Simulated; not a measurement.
Crystal: GdO.

```xyz
2
Lattice="2.8018 0.0000 0.0000 0.0000 2.8018 0.0000 0.0000 0.0000 2.8018" Properties=species:S:1:pos:R:3 pbc="T T T"
Gd    0.0000    0.0000    0.0000
O     1.4009    1.4009    1.4009
```

The cell comes from a database or a generator and needn't be the stable form of this composition.

Base run:

* Program: an electronic-structure code
* Functional: r2SCAN
* Potentials or basis: built-in PAW
* Cutoff: 500 eV (not typed: the program's choice for these potentials)
* k mesh: 9 × 9 × 9
* Occupations: fermi-dirac, width 0.05 eV
* Spin: collinear spin, ferromagnetic start
* Starting moments: [7.0, 0.0] μB
* Hubbard terms: Gd f U = 1 eV

Its results: band gap on the k mesh none (metal or under the smearing width); pressure 50.7 GPa; net moment 7.56 μB per cell; site moments Gd +7.14; O +0.00 μB.

The run is repeated on the same cell with these changes: hubbard terms from Gd f U = 1 eV to Gd f U = 3 eV. What comes out?

Band gap on the k mesh none (metal or under the smearing width); pressure 52.2 GPa; net moment 7.59 μB per cell; site moments Gd +7.17; O -0.01 μB.

Caveats: the magnetic or orbital state may not be the lowest; the pressure on the cell as given is tens of GPa; spin-orbit coupling is left out, which moves the levels of the heavy elements; a cell with one magnetic atom can't hold antiferromagnetic order, which such compounds often take; the PAW data sets come from PBE, with cores solved anew for the run's functional, which leaves a small shift of forces and pressure; the density of states is complete only up to the lowest level of the last band computed.

Cost: of two timed runs behind this (inputs of 2 atoms), the shorter took 8 s of wall time and the longer 8.5 s, on 2 threads of Arm Neoverse V2. Launch command: `dft run input.yaml --threads 2 --pin off --max-ram 5632MiB --backend cpu --events-out ev --progress --plain --runs-dir out`. The hosts were shared, so the times are rough. The program was a development build.
